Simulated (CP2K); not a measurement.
# CH7BClPSi (SMILES CB(Cl)P[SiH3]) at AM1

What is the vertical electron affinity of CH7BClPSi at AM1? 

Program for the calculation: CP2K 2026.2.

4 further runs of the same task are left out: 4 set aside as unsound or not needed.

## Step 1: The system as given

CH7BClPSi: 12 atoms, total charge 0, spin state singlet. As SMILES, `CB(Cl)P[SiH3]`. The shape is that of a GFN2-xTB optimisation. This is one conformer, not always the lowest.

Bond lengths: C1–B2 1.581 Å, B2–Cl3 1.721 Å, B2–P4 1.870 Å, P4–Si5 2.232 Å, C1–H6 1.091 Å, C1–H7 1.088 Å, C1–H8 1.090 Å, P4–H9 1.380 Å, Si5–H10 1.462 Å, Si5–H11 1.461 Å, Si5–H12 1.468 Å. Some angles: C1–B2–Cl3 120.1°, C1–B2–P4 123.1°, Cl3–B2–P4 116.7°, B2–P4–Si5 103.5°, B2–C1–H6 110.8°, B2–C1–H7 113.4°, B2–C1–H8 110.9°, B2–P4–H9 99.2°, Si5–P4–H9 99.7°, P4–Si5–H10 104.6°.

## Step 2: Energy and gradient at AM1

Contents of job.inp:

```
&GLOBAL
    PROJECT_NAME job
    RUN_TYPE ENERGY_FORCE
    PRINT_LEVEL MEDIUM
&END GLOBAL
&FORCE_EVAL
    METHOD QS
    &DFT
        ! Quickstep
        &QS
            METHOD AM1
            EPS_DEFAULT 1.0E-10
            &SE
                &COULOMB
                    CUTOFF [angstrom] 50
                    RC_RANGE [angstrom] 0
                &END COULOMB
                &EXCHANGE
                    CUTOFF [angstrom] 50
                    RC_RANGE [angstrom] 0
                &END EXCHANGE
            &END SE
        &END QS
        ! isolated system
        &POISSON
            PERIODIC NONE
            POISSON_SOLVER ANALYTIC
        &END POISSON
        &SCF
            SCF_GUESS ATOMIC
            EPS_SCF 1.0E-06
            MAX_SCF 80
            &DIAGONALIZATION
                ALGORITHM STANDARD
            &END DIAGONALIZATION
            &MIXING
                METHOD DIRECT_P_MIXING
                ALPHA 0.4
            &END MIXING
        &END SCF
        ! extra output
        &PRINT
            &MOMENTS
                PERIODIC F
                REFERENCE COM
                MAX_MOMENT 1
            &END MOMENTS
            &MO ON
                ENERGIES T
                OCCUPATION_NUMBERS T
                NDIGITS 6
                &EACH
                    QS_SCF 0
                &END EACH
                ADD_LAST NUMERIC
            &END MO
            &HIRSHFELD OFF
            &END HIRSHFELD
        &END PRINT
    &END DFT
    ! atoms, cell and kinds
    &SUBSYS
        &CELL
            ABC 12.8 11.6 13.7
            PERIODIC NONE
        &END CELL
        &COORD
            C     -1.474550     0.536150     1.524110
            B     -0.024800     0.553820     0.893330
            Cl     1.355820     0.351950     1.899970
            P      0.297520     0.919140    -0.911910
            Si     1.408900    -0.882850    -1.619680
            H     -2.046890    -0.316950     1.157470
            H     -1.471860     0.485160     2.610520
            H     -2.037340     1.422160     1.229040
            H     -0.952950     0.636380    -1.421330
            H      1.238580    -0.874930    -3.071240
            H      2.799620    -0.682320    -1.220970
            H      0.907950    -2.147690    -1.069320
        &END COORD
        &TOPOLOGY
            &CENTER_COORDINATES
            &END CENTER_COORDINATES
        &END TOPOLOGY
    &END SUBSYS
    &PRINT
        &FORCES ON
        &END FORCES
    &END PRINT
&END FORCE_EVAL
```

On the command line:

```console
$ OMP_NUM_THREADS=1 cp2k.psmp job.inp > job.out
```

What it wrote:

```text
CP2K| version string:                                       CP2K version 2026.2
[...]
 GLOBAL| Method name                                                        CP2K
[...]
 GLOBAL| Run type                                                   ENERGY_FORCE
[...]
                             - Atoms:                                         12
[...]
                             - Spherical basis functions:                     27
[...]
 Number of electrons:                                                         30
[...]
     1 P_Mix/Diag. 0.40E+00    0.0     0.88163098       -26.1661027699 -2.62E+01
[...]
    19 DIIS/Diag.  0.21E-06    0.0     0.00000042       -32.3049223505 -2.98E-12
  *** SCF run converged in    19 steps ***
  Core-core repulsion energy [eV]:                           1877.82560839347934
  Core Hamiltonian energy [eV]:                             -1352.71226374060325
  Two-electron integral energy [eV]:                        -2808.34997437732363
  Electronic energy [eV]:                                   -2756.88725092926506
  Total energy [eV]:                                         -879.06164253578561
  Atomic reference energy [eV]:                               878.28993609204326
  Heat of formation [kcal/mol]:                               -17.79597476807640
[...]
 SE_DIPOLE| Moment [Debye]          2.29481662       2.95904720      -0.22158185
 SE_DIPOLE| Derivative [a.u.]       0.00000000       0.00000000       0.00000000
 ENERGY| Total FORCE_EVAL ( QS ) energy [hartree]            -32.304922350503652
 FORCES| Atomic forces [hartree/bohr]
 FORCES|   Atom     x               y               z               |f|
 FORCES|      1  2.67676489E-02 -1.33387781E-03 -1.76629834E-02   3.20977763E-02
 FORCES|      2 -2.32802974E-02  9.06565229E-03 -1.11120270E-02   2.73429231E-02
 FORCES|      3 -9.19276966E-04 -1.69703274E-03  1.15783805E-03   2.25068416E-03
 FORCES|      4 -1.22549208E-02 -9.71785061E-03  2.25271943E-02   2.74243357E-02
 FORCES|      5  2.61259896E-03 -1.20319360E-03 -3.88493737E-04   2.90246026E-03
 FORCES|      6 -3.04193113E-03 -1.70520547E-02 -8.14193728E-03   1.91394111E-02
 FORCES|      7  8.88364043E-03 -4.01660366E-04  1.69667539E-02   1.91559687E-02
 FORCES|      8 -2.87065414E-03  1.80280594E-02 -6.11516566E-03   1.92521903E-02
 FORCES|      9  4.18259701E-03  2.67124594E-03  2.59316581E-03   5.59948047E-03
 FORCES|     10  5.59347755E-04 -8.39827301E-05  1.59448979E-03   1.69183944E-03
 FORCES|     11 -5.12046053E-04 -5.21673711E-04 -1.04436013E-03   1.27476378E-03
 FORCES|     12 -1.26706535E-04  2.24636862E-03 -3.74474502E-04   2.28088966E-03
 FORCES| Sum    -3.67761377E-16  4.44089210E-16  6.14092110E-16
[...]
```

Run time: 0.26 s. Hardware: 1 thread of Arm Neoverse V1, shared host.

## Step 3: The doublet anion, same level

Contents of mol.inp:

```
&global
    project_name mol
    run_type ENERGY_FORCE
    print_level MEDIUM
&end global

&force_eval
    method Quickstep
    &dft
        charge -1
        multiplicity 2
        spin_polarized T
        # Quickstep
        &qs
            method AM1
            eps_default 1.0E-10
            &se
                &coulomb
                    cutoff [angstrom] 50
                    rc_range [angstrom] 0
                &end coulomb
                &exchange
                    cutoff [angstrom] 50
                    rc_range [angstrom] 0
                &end exchange
            &end se
        &end qs
        # isolated system
        &poisson
            periodic NONE
            poisson_solver ANALYTIC
        &end poisson
        &scf
            scf_guess ATOMIC
            eps_scf 1.0E-06
            max_scf 30
            &ot
                minimizer CG
                preconditioner FULL_ALL
            &end ot
            &outer_scf
                eps_scf 1.0E-06
                max_scf 5
            &end outer_scf
        &end scf
        # extra output
        &print
            &moments
                periodic F
                reference COM
                max_moment 1
            &end moments
            &mo_cubes
                nlumo 3
                nhomo -1
                write_cube F
            &end mo_cubes
            &hirshfeld OFF
            &end hirshfeld
        &end print
    &end dft
    # atoms, cell and kinds
    &subsys
        &cell
            abc 12.8 11.6 13.7
            periodic NONE
        &end cell
        &coord
            C     -1.474550     0.536150     1.524110
            B     -0.024800     0.553820     0.893330
            Cl     1.355820     0.351950     1.899970
            P      0.297520     0.919140    -0.911910
            Si     1.408900    -0.882850    -1.619680
            H     -2.046890    -0.316950     1.157470
            H     -1.471860     0.485160     2.610520
            H     -2.037340     1.422160     1.229040
            H     -0.952950     0.636380    -1.421330
            H      1.238580    -0.874930    -3.071240
            H      2.799620    -0.682320    -1.220970
            H      0.907950    -2.147690    -1.069320
        &end coord
        &topology
            &center_coordinates
            &end center_coordinates
        &end topology
    &end subsys
    &print
        &forces ON
        &end forces
    &end print
&end force_eval
```

On the command line:

```console
$ OMP_NUM_THREADS=1 cp2k.psmp mol.inp > mol.out
```

What it wrote:

```text
CP2K| version string:                                       CP2K version 2026.2
[...]
 GLOBAL| Method name                                                        CP2K
[...]
 GLOBAL| Run type                                                   ENERGY_FORCE
[...]
                             - Atoms:                                         12
[...]
                             - Spherical basis functions:                     27
[...]
 Number of electrons:                                                         16
[...]
     1 OT CG       0.15E+00    0.0     0.16149061       -27.0807173251 -2.71E+01
[...]
    11 OT CG       0.93E+00    0.0     0.00000034       -32.3488594863 -4.15E-10
  *** SCF run converged in    11 steps ***
  Core-core repulsion energy [eV]:                           1877.82560839347934
  Core Hamiltonian energy [eV]:                             -1379.65891531463308
  Two-electron integral energy [eV]:                        -2756.84785176448395
  Electronic energy [eV]:                                   -2758.08284119687505
  Total energy [eV]:                                         -880.25723280339560
  Atomic reference energy [eV]:                               878.28993609204326
  Heat of formation [kcal/mol]:                               -45.36694350609197
[...]
 SE_DIPOLE| Moment [Debye]          2.57110985       1.25229245      -4.63401052
 SE_DIPOLE| Derivative [a.u.]       0.00000000       0.00000000       0.00000000
 *** WARNING in qs_scf_post_se.F:140 :: Printing of MO cube files not ***
 *** implemented for Semi-Empirical method.                           ***
 ENERGY| Total FORCE_EVAL ( QS ) energy [hartree]            -32.348859486344310
 FORCES| Atomic forces [hartree/bohr]
 FORCES|   Atom     x               y               z               |f|
 FORCES|      1  2.13052264E-02 -3.75676354E-03 -5.77655686E-03   2.23918412E-02
 FORCES|      2 -2.34686624E-02  1.86865589E-02 -5.72556460E-02   6.46388010E-02
 FORCES|      3  9.12442284E-03 -4.31306198E-03  1.82587225E-02   2.08623715E-02
 FORCES|      4 -2.61070785E-02  5.76140059E-03  4.46900969E-02   5.20766555E-02
 FORCES|      5  7.63426374E-03 -1.40123578E-02 -3.91545792E-03   1.64304280E-02
 FORCES|      6 -2.37972906E-03 -1.64779233E-02 -8.17803923E-03   1.85489998E-02
 FORCES|      7  6.07726437E-03 -4.22394359E-04  1.74802019E-02   1.85113213E-02
 FORCES|      8 -1.87866927E-03  1.69972786E-02 -6.08423059E-03   1.81508881E-02
 FORCES|      9  5.65523157E-03  2.83749266E-03  4.28031990E-03   7.63898862E-03
 FORCES|     10  1.20512320E-03 -1.31581825E-03 -1.43710508E-03   2.29106320E-03
 FORCES|     11  1.85515733E-03 -9.82669878E-04 -1.11634341E-03   2.37770297E-03
 FORCES|     12  9.77449772E-04 -3.00174158E-03 -9.45962211E-04   3.29555839E-03
 FORCES| Sum    -4.78783679E-16 -1.00613962E-16 -6.86950496E-16
[...]
```

Wall time 1.2 s (1 thread of Arm Neoverse V1, shared host).

## Step 4: Outcome

At AM1:

| quantity | value |
| --- | --- |
| singlet CH7BClPSi: total energy | -32.30492 Eh |
| singlet CH7BClPSi: dipole moment | 3.75 D |
| singlet CH7BClPSi: HOMO energy | -10.01 eV |
| singlet CH7BClPSi: heat of formation at this unrelaxed shape | -17.8 kcal/mol |
| singlet CH7BClPSi: largest force on an atom | 1.651 eV/Å |
| doublet anion: total energy | -32.34886 Eh |
| doublet anion: heat of formation at this unrelaxed shape | -45.4 kcal/mol |
| doublet anion: largest force on an atom | 3.324 eV/Å |
| vertical electron affinity (to the doublet anion) | 1.196 eV |

In words: At fixed nuclei the extra electron is bound by 1.20 eV (115 kJ/mol). The largest force (singlet CH7BClPSi) is 1.65 eV/Å: the shape isn't a stationary point for this species at this level. A minimal valence basis can't be trusted even for the sign of an electron affinity.
